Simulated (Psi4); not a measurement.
**CH6O2Si (SMILES C[SiH](O)O): wB97X-D/aug-cc-pVDZ (density fitting with cc-pvdz-jkfit, sweep point 2)**

Aim: the vertical ionisation energy of CH6O2Si at wB97X-D/aug-cc-pVDZ (density fitting with cc-pvdz-jkfit, sweep point 2), from 2 runs. 

The results are computed with Psi4 1.11.

2 further runs of the same task are left out: 2 set aside as unsound or not needed. Runs told in other sessions of the task aren't counted.

## Step 1: The structure to begin with

CH6O2Si: 10 atoms, total charge 0, spin state singlet. SMILES: `C[SiH](O)O`. The coordinates come from a PBE0-D4/def2-TZVP relaxation. This is one conformer, not always the lowest.

Bond lengths: C1–Si2 1.852 Å, Si2–O3 1.647 Å, Si2–O4 1.646 Å, C1–H5 1.093 Å, C1–H6 1.093 Å, C1–H7 1.092 Å, Si2–H8 1.484 Å, O3–H9 0.958 Å, O4–H10 0.958 Å. Some angles: C1–Si2–O3 105.2°, C1–Si2–O4 112.8°, O3–Si2–O4 112.2°, C1–Si2–H8 113.0°, O3–Si2–H8 110.8°, O4–Si2–H8 103.1°, Si2–C1–H5 111.0°, Si2–C1–H6 110.6°, Si2–C1–H7 110.8°, Si2–O3–H9 117.2°.

## Step 2: A single-point energy at wB97X-D/aug-cc-pVDZ (density fitting with cc-pvdz-jkfit, sweep point 2)

Contents of job.py:

```python
import psi4

psi4.set_memory('1600 MB')
psi4.set_num_threads(1)
psi4.core.set_output_file('ch6o2si.out', False)

molecule = psi4.geometry("""
0 1
C     -1.293000     0.347800    -0.146400
Si     0.517500     0.180000     0.206800
O      0.650400    -1.156000     1.160800
O      1.425000     0.058500    -1.161600
H     -1.681100    -0.549800    -0.635600
H     -1.853400     0.489100     0.780800
H     -1.484400     1.203800    -0.797400
H      1.088600     1.369900     0.884700
H      1.521500    -1.366900     1.499800
H      1.192100    -0.627600    -1.788900
symmetry c1
""")

psi4.set_options({
    'basis': 'aug-cc-pVDZ',
    'puream': True,
    'scf_type': 'df',
    'dft_radial_points': 99,
    'dft_spherical_points': 590,
    'df_basis_scf': 'cc-pvdz-jkfit',
})

e, wfn = psi4.energy('wb97x-d', molecule=molecule, return_wfn=True)
print(f'total energy {e:.8f} hartree = {e * 27.211386:.5f} eV')
```

On the command line:

```sh
$ python job.py
```

ch6o2si.out:

```text
[...]
  Running in c1 symmetry.
[...]
  Nuclear repulsion =  183.964371714482013
[...]
  Multiplicity = 1
[...]
  Nalpha       = 21
  Nbeta        = 21
[...]
    Number of basis functions: 150
[...]
   @DF-RKS iter   1:  -481.31131043502938   -4.33386e-01   6.60863e-03 DIIS/ADIIS
[...]
   @DF-RKS iter   8:  -481.71758052888970   -2.05652e-07   7.58479e-07 DIIS
[...]
    Orbital Energies [Eh]
    ---------------------
    Doubly Occupied:
       1A    -66.327586     2A    -19.269700     3A    -19.269642
       4A    -10.279288     5A     -5.431434     6A     -3.777938
       7A     -3.776135     8A     -3.774358     9A     -1.119388
      10A     -1.098841    11A     -0.802303    12A     -0.659192
      13A     -0.614065    14A     -0.513508    15A     -0.502939
      16A     -0.485831    17A     -0.472200    18A     -0.465145
      19A     -0.413842    20A     -0.407586    21A     -0.384066
[...]
  @DF-RKS Final Energy:  -481.71758052888970
   => Energetics <=
    Nuclear Repulsion Energy =            183.9643717144820130
    One-Electron Energy =               -1029.5303601417251684
    Two-Electron Energy =                 396.2898694095328551
    DFT Exchange-Correlation Energy =     -32.4385837700099273
    Empirical Dispersion Energy =          -0.0028777411694482
    VV10 Nonlocal Energy =                  0.0000000000000000
    Total Energy =                       -481.7175805288896981
[...]
 Multipole Moments:
 ------------------------------------------------------------------------------------
     Multipole            Electronic (a.u.)      Nuclear  (a.u.)        Total (a.u.)
 ------------------------------------------------------------------------------------
 L = 1.  Multiply by 2.5417464519 to convert [e a0] to [Debye]
 Dipole X            :          3.2763245           -3.3620048           -0.0856803
 Dipole Y            :         -1.3183822            1.0518773           -0.2665050
 Dipole Z            :          0.1945885           -0.3355948           -0.1410063
 Magnitude           :                                                    0.3134466
[...]
```

The script printed:

```text
total energy -481.71758053 hartree = -13108.20303 eV
```

Run time: 23 s. Hardware: 1 thread of AMD EPYC 9R45 (Zen 5), shared host; peak memory 1.2 GiB.

## Step 3: The doublet cation, same level

Contents of run.py:

```python
import psi4

psi4.set_memory(1600000000)
psi4.set_num_threads(1)
psi4.core.set_output_file('ch6o2si.out', False)

mol = psi4.geometry("""
1 2
C     -1.293000     0.347800    -0.146400
Si     0.517500     0.180000     0.206800
O      0.650400    -1.156000     1.160800
O      1.425000     0.058500    -1.161600
H     -1.681100    -0.549800    -0.635600
H     -1.853400     0.489100     0.780800
H     -1.484400     1.203800    -0.797400
H      1.088600     1.369900     0.884700
H      1.521500    -1.366900     1.499800
H      1.192100    -0.627600    -1.788900
symmetry c1
""")

psi4.set_options({
    'reference': 'uks',
    'puream': True,
    'scf_type': 'df',
    'dft_radial_points': 99,
    'dft_spherical_points': 590,
    'df_basis_scf': 'cc-pvdz-jkfit',
    'maxiter': 100,
})

energy_value, wavefunction = psi4.energy('wb97x-d/aug-cc-pVDZ', molecule=mol, return_wfn=True)
print(f'total energy {energy_value:.8f} hartree = {energy_value * 27.211386:.5f} eV')
```

On the command line:

```sh
$ python run.py
```

ch6o2si.out:

```text
[...]
  Running in c1 symmetry.
[...]
  Nuclear repulsion =  183.964371714482013
[...]
  Multiplicity = 2
[...]
  Nalpha       = 21
  Nbeta        = 20
[...]
    Number of basis functions: 150
[...]
   @DF-UKS iter   1:  -480.94880154934413   -7.08770e-02   6.04895e-03 DIIS/ADIIS
[...]
   @DF-UKS iter  16:  -481.31764899448518   -3.73740e-07   6.81936e-07 DIIS
[...]
   @S^2 Observed:                7.580478556E-01
[...]
    Orbital Energies [Eh]
    ---------------------
    Alpha Occupied:
       1A    -66.590494     2A    -19.529981     3A    -19.512428
       4A    -10.540737     5A     -5.693540     6A     -4.040089
       7A     -4.038031     8A     -4.037266     9A     -1.366794
      10A     -1.340752    11A     -1.055929    12A     -0.903196
      13A     -0.851502    14A     -0.766922    15A     -0.748481
      16A     -0.721981    17A     -0.715157    18A     -0.708151
      19A     -0.667998    20A     -0.654572    21A     -0.646097
    Alpha Virtual:
      22A     -0.114389    23A     -0.099978    24A     -0.090866
      25A     -0.075837    26A     -0.053929    27A     -0.052823
[...]
  @DF-UKS Final Energy:  -481.31764899448518
   => Energetics <=
    Nuclear Repulsion Energy =            183.9643717144820130
    One-Electron Energy =               -1019.1668946227207471
    Two-Electron Energy =                 386.1246109020738118
    DFT Exchange-Correlation Energy =     -32.2368592471508180
    Empirical Dispersion Energy =          -0.0028777411694482
    VV10 Nonlocal Energy =                  0.0000000000000000
    Total Energy =                       -481.3176489944851824
  UHF NO Occupations:
  HONO-2 :   19  A 1.9987908
  HONO-1 :   20  A 1.9981324
[...]
 Multipole Moments:
 ------------------------------------------------------------------------------------
     Multipole            Electronic (a.u.)      Nuclear  (a.u.)        Total (a.u.)
 ------------------------------------------------------------------------------------
 L = 1.  Multiply by 2.5417464519 to convert [e a0] to [Debye]
 Dipole X            :          2.8804567           -3.3620048           -0.4815480
 Dipole Y            :         -0.8375811            1.0518773            0.2142962
 Dipole Z            :          0.2157353           -0.3355948           -0.1198594
 Magnitude           :                                                    0.5405346
[...]
```

The script printed:

```text
total energy -481.31764899 hartree = -13097.32034 eV
```

Run time: 65 s. Hardware: 1 thread of AMD EPYC 9R45 (Zen 5), shared host; peak memory 1.3 GiB.

## Step 4: Outcome

At wB97X-D/aug-cc-pVDZ (density fitting with cc-pvdz-jkfit, sweep point 2):

```
                                          quantity          value
                     singlet CH6O2Si: total energy  -481.71758 Eh
                    singlet CH6O2Si: dipole moment         0.80 D
                      singlet CH6O2Si: HOMO energy      -10.45 eV
                      singlet CH6O2Si: LUMO energy        0.86 eV
                    singlet CH6O2Si: HOMO–LUMO gap       11.31 eV
                singlet CH6O2Si: dispersion energy   -7.56 kJ/mol
                      doublet cation: total energy  -481.31765 Eh
doublet cation: HOMO energy (highest over α and β)      -16.95 eV
 doublet cation: LUMO energy (lowest over α and β)      -11.33 eV
                 doublet cation: dispersion energy   -7.56 kJ/mol
                              doublet cation: ⟨S²⟩          0.758
vertical ionisation energy (to the doublet cation)      10.883 eV
```

In words: The vertical ionisation energy comes to 10.88 eV (251 kcal/mol). −ε(HOMO) before ionisation, 10.45 eV, is 0.43 eV below this ionisation energy.
